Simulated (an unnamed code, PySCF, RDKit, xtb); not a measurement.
**CH3BF2Se: ranking a sample of isomers**

Which of a sample of isomers of CH3BF2Se is the most stable in the gas at 298.15 K, and what are its properties? The sample is small against all isomers, and the most stable one of this formula need not be in it. One structure proposed beforehand is put among the starts (marked given), to see whether the search confirms or beats it.

Plan: many cheap relaxations first (GFN2-xTB), then density-functional screening, relaxation at PBE0-D4/def2-SVP, vibrations and a final energy. The numbers are computed, not measured.

2 further runs of the same task are left out: 2 set aside as unsound or not needed.

## (1) Possible bonding patterns

Isomers were drawn by moving bonds and hydrogen atoms under normal valences; this is a sample, not all of them. O–O, O–halogen and N–halogen bonds and N–N–N chains are not drawn. That gives 11 candidates.

| label | SMILES | spin |
| --- | --- | --- |
| c011 | FB[Se]CF | singlet |
| c016 | FBC[Se]F | singlet |
| c288 | FCB(F)[SeH] | singlet |
| c454 | FB[C@H](F)[SeH] | singlet |
| c481 | CB(F)[Se]F | singlet |
| c514 | FC(F)B[SeH] | singlet |
| c635 | BC(F)(F)[SeH] | singlet |
| c804 | FB(F)C[SeH] | singlet |
| c919 | FCB[Se]F | singlet |
| c974 | C[Se]B(F)F | singlet |
| c977 | B[C@H](F)[Se]F | singlet |

Candidates are built by distance geometry, with a force field where one applies, in up to four conformers (letters a to d).

## (2) First filter: tight binding

All 28 starts are relaxed the same way. One of them, c454b (drawn by moving bonds, embedded by distance geometry and UFF), in full:

Input file start.xyz:

```xyz
8
c454b
C      0.575108    -0.907702     0.921608
B     -0.167151     0.047062    -0.096370
F      0.404215     0.271876    -1.371874
F     -0.185301    -1.022308     2.089539
Se     2.362177    -0.364234     1.328331
H     -1.171493     0.605406     0.200585
H      0.608393    -1.990496     0.433560
H      1.821399     0.938857     2.036926
```

The run is started by

```console
$ xtb start.xyz --gfn 2 --opt
```

The log of the run (excerpt; [...] marks lines left out):

```text
* xtb version 6.7.1
[...]
          :  # basis functions                  29          :
[...]
          :  # electrons                        30          :
[...]
          :  Hamiltonian                  GFN2-xTB          :
[...]
          :  net charge                          0          :
          :  unpaired electrons                  0          :
[...]
   *** convergence criteria satisfied after 12 iterations ***
[...]
   *** GEOMETRY OPTIMIZATION CONVERGED AFTER 21 ITERATIONS ***
[...]
   *** convergence criteria satisfied after 3 iterations ***
[...]
         ::                     SUMMARY                     ::
         :::::::::::::::::::::::::::::::::::::::::::::::::::::
         :: total energy             -17.569879965935 Eh    ::
         :: gradient norm              0.000488591089 Eh/a0 ::
         :: HOMO-LUMO gap              3.324323612708 eV    ::
         ::.................................................::
         :: SCC energy               -17.644622603902 Eh    ::
         :: -> isotropic ES            0.045541290043 Eh    ::
         :: -> anisotropic ES          0.000914089957 Eh    ::
         :: -> anisotropic XC         -0.004118648014 Eh    ::
         :: -> dispersion             -0.004209888731 Eh    ::
         :: repulsion energy           0.074742637967 Eh    ::
         :: add. restraining           0.000000000000 Eh    ::
         :: total charge               0.000000000000 e     ::
         :::::::::::::::::::::::::::::::::::::::::::::::::::::
[...]
        15        2.0000           -0.3973698             -10.8130 (HOMO)
        16                         -0.2752031              -7.4887 (LUMO)
[...]
          | TOTAL ENERGY              -17.569879965935 Eh   |
          | GRADIENT NORM               0.000488591089 Eh/α |
          | HOMO-LUMO GAP               3.324323612708 eV   |
           -------------------------------------------------
[...]
```

## (3) The minima found

28 of the 28 relaxations converged; 7 ended on a minimum already found. 21 distinct structures remain:

| label | start | SMILES after | spin | energy (kcal/mol) | note |
| --- | --- | --- | --- | --- | --- |
| c974a | given | C[Se]B(F)F | singlet | 0.0 |  |
| c804b | drawn | FB(F)C[SeH] | singlet | 15.3 |  |
| c804a | drawn | FB(F)C[SeH] | singlet | 16.4 |  |
| c481b | drawn | CB(F)[Se]F | singlet | 25.2 |  |
| c011b | drawn | FB[Se]CF | singlet | 33.5 |  |
| c011a | drawn | FB[Se]CF | singlet | 33.8 |  |
| c288a | drawn | FCB(F)[SeH] | singlet | 33.8 |  |
| c288b | drawn | FCB(F)[SeH] | singlet | 37.6 |  |
| c016c | drawn | FBC[Se]F | singlet | 40.5 |  |
| c016d | drawn | FBC[Se]F | singlet | 40.5 |  |
| c016a | drawn | FBC[Se]F | singlet | 40.8 |  |
| c016b | drawn | FBC[Se]F | singlet | 41.2 |  |
| c454b | drawn | FB[C@H](F)[SeH] | singlet | 50.7 |  |
| c454c | drawn | FB[C@H](F)[SeH] | singlet | 51.9 |  |
| c454a | drawn | FB[C@H](F)[SeH] | singlet | 53.7 |  |
| c919b | drawn | FCB[Se]F | singlet | 60.6 |  |
| c919a | drawn | FCB[Se]F | singlet | 61.7 |  |
| c514a | drawn | FC(F)B[SeH] | singlet | 66.0 |  |
| c977b | drawn | [F][CH]1[BH2][Se]1[F] ‡ | singlet | 72.8 | bonds changed |
| c977d | drawn | [F][CH]1[BH2][Se]1[F] ‡ | singlet | 74.9 | bonds changed |
| c635a | drawn | [F][C]1([F])[BH2][SeH]1 ‡ | singlet | 77.8 | bonds changed |

‡ marks the bonded skeleton alone, with all bonds drawn single: no Lewis structure was assigned that passes a check against the bond lengths.

## (4) Single points on the low minima

A choice of the minima (the low ones first, few conformers of a pattern, up to a cap) and the lowest that fell apart get a single point at r2SCAN-D4/def2-SVP on the tight-binding geometry, and one at HF/STO-3G for comparison. The lowest singlets are also tried as triplets at the same geometry (label ending in t). The first, c974a:

Input file input.yaml:

```yaml
basis:
  gaussian:
    orbitals: def2-SVP
crystal:
  periodic: [false, false, false]
  atoms:
    - {symbol: C, position_ang: [-0.917102, -0.139863, 0.916408]}
    - {symbol: B, position_ang: [1.083431, 0.151458, -1.202334]}
    - {symbol: F, position_ang: [1.691532, 0.266279, -2.362487]}
    - {symbol: F, position_ang: [1.863727, 0.172761, -0.138860]}
    - {symbol: Se, position_ang: [-0.800300, -0.027294, -1.048312]}
    - {symbol: H, position_ang: [-1.968773, -0.186934, 1.180554]}
    - {symbol: H, position_ang: [-0.456565, 0.742938, 1.348876]}
    - {symbol: H, position_ang: [-0.403751, -1.036344, 1.250256]}
hamiltonian:
  xc: {name: r2SCAN}
  dispersion: d4
scf:
  lower_state_search: "off"
output:
  orbitals: {seedname: orbitals}
```

The run is started by

```console
$ dft run input.yaml --threads 2 --pin off --max-ram 5220MiB --events-out events.jsonl --progress --plain --runs-dir runs
```

The log of the run (excerpt; [...] marks lines left out):

```text
Warning: RAYON_NUM_THREADS=2 ignored (pool sized by the plan → 2); use --threads N
Functional definition: r2SCAN
  name "r2SCAN"
[...]
1128 factors; their error is unknown
[...]
mean field -72532.46123283 eV, -2665.5187860384 hartree, gradient 1.6e-6 eV, S^2 0.000000; 0 other end points of the search recorded, 0 dependent functions left out
reference -72532.46124137 eV, -2665.5187863523 hartree; 33, 33 occupied and 70, 70 virtual orbitals, 1128 factors
Total energy: -72532.49896166 eV, -2665.5201725473 hartree
Checks for a lower state left out: stability, starts, cluster_reference, orbital_swaps, neighbouring_geometries, increment
```

It took 1.6 s on 2 threads of Arm Neoverse V2, shared host.

Relative energies in kcal/mol, each column from its lowest structure that stays in one piece:

| label | SMILES | spin | GFN2-xTB | HF/STO-3G | r2SCAN-D4/def2-SVP |
| --- | --- | --- | --- | --- | --- |
| c974a | C[Se]B(F)F | singlet | 0.0 | 0.0 | 0.0 |
| c804b | FB(F)C[SeH] | singlet | 15.3 | 18.9 | 10.7 |
| c804a | FB(F)C[SeH] | singlet | 16.4 | 19.2 | 13.3 |
| c481b | CB(F)[Se]F | singlet | 25.2 | 59.6 | 52.3 |
| c804bt | FB(F)C[SeH] | triplet | – | – | 106.3 |
| c974at | C[Se]B(F)F | triplet | – | – | 123.0 |

## (5) Relaxing the best candidates

3 candidates are relaxed at PBE0-D4/def2-SVP (chosen among the lowest in one piece). The first, c974a:

Changes to input.yaml since step 4:

```diff
@@ -1,4 +1 @@
-basis:
-  gaussian:
-    orbitals: def2-SVP
 crystal:
@@ -14,8 +11,14 @@
     - {symbol: H, position_ang: [-0.403751, -1.036344, 1.250256]}
+basis:
+  gaussian:
+    orbitals: def2-SVP
+magnetization:
+  spin_polarized: false
+  initial_magnetization: 0
 hamiltonian:
-  xc: {name: r2SCAN}
+  xc: pbe0
   dispersion: d4
 scf:
-  lower_state_search: "off"
-output:
-  orbitals: {seedname: orbitals}
+  lower_state_search: off
+relax:
+  f_tol: 0.003
```

The run is started by

```console
$ dft run input.yaml --threads 2 --pin off --max-ram 5220MiB --events-out events.jsonl --progress --plain --runs-dir runs
```

The log of the run (excerpt; [...] marks lines left out):

```text
Warning: RAYON_NUM_THREADS=2 ignored (pool sized by the plan → 2); use --threads N
[...]
Functional definition: PBE0
  name "PBE0"
[...]
1100 factors; integrals over basis functions are off by at most 3.9e-4 eV
[...]
mean field -72520.89822097 eV, -2665.0938531902 hartree, gradient 6.1e-6 eV, S^2 0.000000; 0 other end points of the search recorded, 0 dependent functions left out
[...]
Atom 4 at    -0.812136     0.000825    -1.038552 Å, force    -0.001670    -0.000114     0.001375 eV/Å
Atom 5 at    -1.976418    -0.223358     1.159364 Å, force     0.000806     0.000230    -0.000037 eV/Å
Atom 6 at    -0.500600     0.771506     1.371389 Å, force    -0.000814    -0.000577     0.000322 eV/Å
Atom 7 at    -0.373414    -1.019370     1.256214 Å, force    -0.000841     0.000755    -0.000073 eV/Å
Dipole moment:    -0.204854    -0.035830     0.330981 e Å
Checks for a lower state left out: stability, starts, cluster_reference, orbital_swaps, neighbouring_geometries, increment
```

Run time: 24 s. Hardware: 2 threads of Arm Neoverse V2, shared host.

Energy change by step (eV): 0.0000, -0.0239, -0.0085, -0.0312, -0.0314, -0.0315, -0.0315, -0.0315, -0.0315, -0.0315, -0.0316, -0.0316, -0.0316, -0.0316.

After the run. Bond lengths: B2–F3 1.319 Å, B2–F4 1.321 Å, C1–Se5 1.952 Å, B2–Se5 1.931 Å, C1–H6 1.097 Å, C1–H7 1.096 Å, C1–H8 1.096 Å. Angles: F3–B2–F4 118.2°, F3–B2–Se5 120.0°, F4–B2–Se5 121.8°, C1–Se5–B2 97.9°, Se5–C1–H6 106.6°, Se5–C1–H7 110.3°, Se5–C1–H8 110.3°, H6–C1–H7 109.6°, H6–C1–H8 109.6°, H7–C1–H8 110.3°.

## (6) After refinement

| label | spin | r2SCAN-D4/def2-SVP (kcal/mol) | PBE0-D4/def2-SVP, relaxed (kcal/mol) | time |
| --- | --- | --- | --- | --- |
| c974a | singlet | 0.0 | 0.0 | 24 s |
| c804b | singlet | 10.7 | 10.3 | 20 s |
| c804a | singlet | 13.3 | 12.9 | 13 s |

c974a: Bond lengths: B2–F3 1.319 Å, B2–F4 1.321 Å, C1–Se5 1.952 Å, B2–Se5 1.931 Å, C1–H6 1.097 Å, C1–H7 1.096 Å, C1–H8 1.096 Å. Angles: F3–B2–F4 118.2°, F3–B2–Se5 120.0°, F4–B2–Se5 121.8°, C1–Se5–B2 97.9°, Se5–C1–H6 106.6°, Se5–C1–H7 110.3°, Se5–C1–H8 110.3°, H6–C1–H7 109.6°, H6–C1–H8 109.6°, H7–C1–H8 110.3°.

c804b: Bond lengths: C1–B2 1.557 Å, B2–F3 1.321 Å, B2–F4 1.324 Å, C1–Se5 1.974 Å, C1–H6 1.098 Å, C1–H7 1.097 Å, Se5–H8 1.471 Å. Angles: C1–B2–F3 122.1°, C1–B2–F4 121.2°, F3–B2–F4 116.8°, B2–C1–Se5 103.4°, B2–C1–H6 112.9°, B2–C1–H7 115.8°, Se5–C1–H6 104.8°, Se5–C1–H7 109.4°, C1–Se5–H8 94.6°, H6–C1–H7 109.8°.

c804a: Bond lengths: C1–B2 1.565 Å, B2–F3 1.319 Å, B2–F4 1.319 Å, C1–Se5 1.969 Å, C1–H6 1.098 Å, C1–H7 1.098 Å, Se5–H8 1.471 Å. Angles: C1–B2–F3 121.7°, C1–B2–F4 121.7°, F3–B2–F4 116.6°, B2–C1–Se5 108.0°, B2–C1–H6 110.7°, B2–C1–H7 110.6°, Se5–C1–H6 108.5°, Se5–C1–H7 108.5°, C1–Se5–H8 94.6°, H6–C1–H7 110.4°.

## (7) Harmonic analysis of the finalists

The lowest few in one piece go on as finalists. Harmonic vibrations at PBE0-D4/def2-SVP test each finalist and give the zero-point energy and the thermal terms. The first, c974a:

Input file input.yaml:

```yaml
crystal:
  periodic: [false, false, false]
  atoms:
    - {symbol: C, position_ang: [-0.912980, -0.131503, 0.906038]}
    - {symbol: B, position_ang: [1.106952, 0.147039, -1.193931]}
    - {symbol: F, position_ang: [1.665826, 0.263499, -2.383181]}
    - {symbol: F, position_ang: [1.894969, 0.134364, -0.133240]}
    - {symbol: Se, position_ang: [-0.812136, 0.000825, -1.038552]}
    - {symbol: H, position_ang: [-1.976418, -0.223358, 1.159364]}
    - {symbol: H, position_ang: [-0.500600, 0.771506, 1.371389]}
    - {symbol: H, position_ang: [-0.373414, -1.019370, 1.256214]}
basis:
  gaussian:
    orbitals: def2-SVP
hamiltonian:
  xc: {name: PBE0}
  dispersion: d4
scf:
  lower_state_search: "off"
phonons: {}
```

The run is started by

```console
$ dft run input.yaml --threads 2 --pin off --max-ram 5220MiB --events-out events.jsonl --progress --plain --runs-dir runs
```

The log of the run (excerpt; [...] marks lines left out):

```text
Warning: RAYON_NUM_THREADS=2 ignored (pool sized by the plan → 2); use --threads N
Functional definition: PBE0
  name "PBE0"
[...]
1099 factors; integrals over basis functions are off by at most 3.8e-4 eV
[...]
mean field -72520.92995879 eV, -2665.0950195336 hartree, gradient 6.1e-6 eV, S^2 0.000000; 0 other end points of the search recorded, 0 dependent functions left out
[...]
Atom 6 at    -0.500600     0.771506     1.371389 Å, force    -0.000813    -0.000576     0.000317 eV/Å
Atom 7 at    -0.373414    -1.019370     1.256214 Å, force    -0.000832     0.000742    -0.000075 eV/Å
Dipole moment:    -0.204855    -0.035830     0.330981 e Å
Vibrations: 72.48 103.12 155.55 313.94 344.75 553.14 617.17 633.79 916.00 932.76 1232.38 1305.43 1430.09 1442.34 1450.72 3090.80 3214.20 3219.66 cm⁻¹, zero-point energy 1.303589 eV
Checks for a lower state left out: stability, starts, cluster_reference, orbital_swaps, neighbouring_geometries, increment
```

Run time: 69 s. Hardware: 2 threads of Arm Neoverse V2, shared host.

## (8) c804a is a saddle point: moving off it

The lowest mode of c804a is imaginary, 54i cm⁻¹. The structure is pushed 0.25 Å along it and relaxed again.

Input file input.yaml:

```yaml
crystal:
  periodic: [false, false, false]
  atoms:
    - symbol: C
      position_ang: [-0.447488, 0.683855, 0.318326]
    - symbol: B
      position_ang: [-1.078458, 0.234245, -1.040776]
    - symbol: F
      position_ang: [-2.286885, 0.629099, -1.405369]
    - symbol: F
      position_ang: [-0.444767, -0.556097, -1.872445]
    - symbol: Se
      position_ang: [-0.907387, -0.685051, 1.677871]
    - symbol: H
      position_ang: [0.650720, 0.750751, 0.261517]
    - symbol: H
      position_ang: [-0.879885, 1.632568, 0.642852]
    - symbol: H
      position_ang: [-0.422096, 0.134764, 2.828339]
basis:
  gaussian:
    orbitals: def2-SVP
hamiltonian:
  xc: pbe0
  dispersion: d4
scf:
  lower_state_search: off
relax:
  f_tol: 0.003
```

The run is started by

```console
$ dft run input.yaml --threads 2 --pin off --max-ram 5220MiB --events-out events.jsonl --progress --plain --runs-dir runs
```

The log of the run (excerpt; [...] marks lines left out):

```text
Warning: RAYON_NUM_THREADS=2 ignored (pool sized by the plan → 2); use --threads N
[...]
Functional definition: PBE0
  name "PBE0"
[...]
1100 factors; integrals over basis functions are off by at most 4.2e-4 eV
[...]
mean field -72520.36398333 eV, -2665.0742203193 hartree, gradient 8.9e-6 eV, S^2 0.000000; 0 other end points of the search recorded, 0 dependent functions left out
[...]
Atom 4 at    -0.256089    -0.477146     1.766514 Å, force     0.000387    -0.000454     0.000313 eV/Å
Atom 5 at     0.897897     0.790510    -0.042743 Å, force     0.000141    -0.000028     0.000235 eV/Å
Atom 6 at    -0.410358     1.813416     0.639733 Å, force     0.000064     0.000326     0.000054 eV/Å
Atom 7 at    -1.668334    -0.196019     2.069502 Å, force     0.000019     0.000166    -0.000318 eV/Å
Dipole moment:     0.109235     0.273128     0.158575 e Å
Checks for a lower state left out: stability, starts, cluster_reference, orbital_swaps, neighbouring_geometries, increment
```

Wall time 53 s (2 threads of Arm Neoverse V2, shared host).

The energy changes by -2.58 kcal/mol.

## (9) Zero-point energy and free-energy terms

At 298.15 K and 1 atm, ideal gas, rigid rotor and harmonic oscillator:

| label | SMILES | spin | point group | lowest mode (cm⁻¹) | zero-point (kcal/mol) | G − E (kcal/mol) |
| --- | --- | --- | --- | --- | --- | --- |
| c974a | C[Se]B(F)F | singlet | Cs | 72 | 30.1 | 10.1 |
| c804b | FB(F)C[SeH] | singlet | C1 | 71 | 28.6 | 8.3 |

Chiral structures get −RT ln 2 for their mirror image.

## (10) Last filter: a higher level

Single points at CCSD(T)/def2-SVP + MP2/def2-TZVPP - MP2/def2-SVP on the refined geometries decide the order.

c974a, CCSD(T)/def2-SVP:

Input file input.yaml:

```yaml
basis:
  gaussian: {orbitals: def2-SVP}
crystal:
  periodic: [false, false, false]
  atoms:
    - {symbol: C, position_ang: [-0.912980, -0.131503, 0.906038]}
    - {symbol: B, position_ang: [1.106952, 0.147039, -1.193931]}
    - {symbol: F, position_ang: [1.665826, 0.263499, -2.383181]}
    - {symbol: F, position_ang: [1.894969, 0.134364, -0.133240]}
    - {symbol: Se, position_ang: [-0.812136, 0.000825, -1.038552]}
    - {symbol: H, position_ang: [-1.976418, -0.223358, 1.159364]}
    - {symbol: H, position_ang: [-0.500600, 0.771506, 1.371389]}
    - {symbol: H, position_ang: [-0.373414, -1.019370, 1.256214]}
correlation: {method: ccsd_t, frozen_orbitals: {Se: 9, B: 1, H: 0, C: 1, F: 1}}
```

The run is started by

```console
$ dft run input.yaml --threads 2 --pin off --max-ram 5220MiB --events-out events.jsonl --progress --plain --runs-dir runs
```

The log of the run (excerpt; [...] marks lines left out):

```text
Warning: RAYON_NUM_THREADS=2 ignored (pool sized by the plan → 2); use --threads N
Functional definition: HF
  name "HF"
[...]
1007 factors; integrals over basis functions are off by at most 1.1e-3 eV
[...]
mean field -72454.75685518 eV, -2662.6632028297 hartree, gradient 7.7e-6 eV, S^2 0.000000; 0 other end points of the search recorded, 0 dependent functions left out
13 core orbitals not correlated: weight in the atoms' cores, before any rotation towards them, 1.000 or more for the frozen orbitals, at most 0.000 for the correlated occupied ones
reference -72454.75685518 eV, -2662.6632028297 hartree; 20, 20 occupied and 70, 70 virtual orbitals, 1007 factors
second order -22.48052506 eV of doubles, -0.00000000 eV of singles
cycle   1  -22.51662738 eV  change   -3.6e-2 eV  update   1.0e-1
[...]
cycle   9  -23.12344434 eV  change   -1.8e-5 eV  update   2.3e-5
perturbative correction -0.54690007 eV, -0.0200982068 hartree
Total energy: -72478.42719959 eV, -2663.5330719425 hartree
```

It took 10 s on 2 threads of Arm Neoverse V2, shared host.

## (11) c974a at MP2/def2-TZVPP

Changes to input.yaml since step 10:

```diff
@@ -1,3 +1,3 @@
 basis:
-  gaussian: {orbitals: def2-SVP}
+  gaussian: {orbitals: def2-TZVPP}
 crystal:
@@ -13,2 +13,3 @@
     - {symbol: H, position_ang: [-0.373414, -1.019370, 1.256214]}
-correlation: {method: ccsd_t, frozen_orbitals: {Se: 9, B: 1, H: 0, C: 1, F: 1}}
+magnetization: {spin_polarized: false, initial_magnetization: 0}
+correlation: {method: mp2, frozen_orbitals: {Se: 9, B: 1, H: 0, C: 1, F: 1}}
```

The run is started by

```console
$ dft run input.yaml --threads 2 --pin off --max-ram 5220MiB --events-out events.jsonl --progress --plain --runs-dir runs
```

The log of the run (excerpt; [...] marks lines left out):

```text
Warning: RAYON_NUM_THREADS=2 ignored (pool sized by the plan → 2); use --threads N
Functional definition: HF
  name "HF"
[...]
1364 factors; integrals over basis functions are off by at most 1.1e-3 eV
[...]
mean field -72471.69755074 eV, -2663.2857619088 hartree, gradient 2.6e-6 eV, S^2 0.000000; 0 other end points of the search recorded, 0 dependent functions left out
13 core orbitals not correlated: weight in the atoms' cores, before any rotation towards them, 1.000 or more for the frozen orbitals, at most 0.000 for the correlated occupied ones
reference -72471.69755074 eV, -2663.2857619088 hartree; 20, 20 occupied and 181, 181 virtual orbitals, 1364 factors
second order -28.24991946 eV of doubles, -0.00000000 eV of singles
Total energy: -72499.94747020 eV, -2664.3239273005 hartree
```

Run time: 3.9 s. Hardware: 2 threads of Arm Neoverse V2, shared host.

## (12) c804b at CCSD(T)/def2-SVP

Input file input.yaml:

```yaml
basis:
  gaussian: {orbitals: def2-SVP}
crystal:
  periodic: [false, false, false]
  atoms:
    - symbol: C
      position_ang: [-0.204757, 0.858800, -0.946888]
    - symbol: B
      position_ang: [-1.656962, 1.214680, -0.511648]
    - symbol: F
      position_ang: [-2.173076, 2.414648, -0.705835]
    - symbol: F
      position_ang: [-2.427025, 0.325841, 0.096022]
    - symbol: Se
      position_ang: [0.857061, 1.193669, 0.683504]
    - symbol: H
      position_ang: [0.199606, 1.555324, -1.693202]
    - symbol: H
      position_ang: [-0.045695, -0.174519, -1.279480]
    - symbol: H
      position_ang: [0.225634, 0.115249, 1.460413]
correlation: {method: ccsd_t, frozen_orbitals: {Se: 9, B: 1, H: 0, C: 1, F: 1}}
```

The run is started by

```console
$ dft run input.yaml --threads 2 --pin off --max-ram 5220MiB --events-out events.jsonl --progress --plain --runs-dir runs
```

The log of the run (excerpt; [...] marks lines left out):

```text
Warning: RAYON_NUM_THREADS=2 ignored (pool sized by the plan → 2); use --threads N
Functional definition: HF
  name "HF"
[...]
1006 factors; integrals over basis functions are off by at most 1.0e-3 eV
[...]
mean field -72454.37676093 eV, -2662.6492346236 hartree, gradient 6.9e-6 eV, S^2 0.000000; 0 other end points of the search recorded, 0 dependent functions left out
13 core orbitals not correlated: weight in the atoms' cores, before any rotation towards them, 1.000 or more for the frozen orbitals, at most 0.000 for the correlated occupied ones
reference -72454.37676093 eV, -2662.6492346236 hartree; 20, 20 occupied and 70, 70 virtual orbitals, 1006 factors
second order -22.41074778 eV of doubles, -0.00000000 eV of singles
cycle   1  -22.50259621 eV  change   -9.2e-2 eV  update   1.0e-1
[...]
cycle   8  -23.10544617 eV  change    3.5e-5 eV  update   3.5e-5
perturbative correction -0.53412600 eV, -0.0196287686 hartree
Total energy: -72478.01633310 eV, -2663.5179728776 hartree
```

Run time: 9.3 s. Hardware: 2 threads of Arm Neoverse V2, shared host.

(Continued in part 2 of 2.)
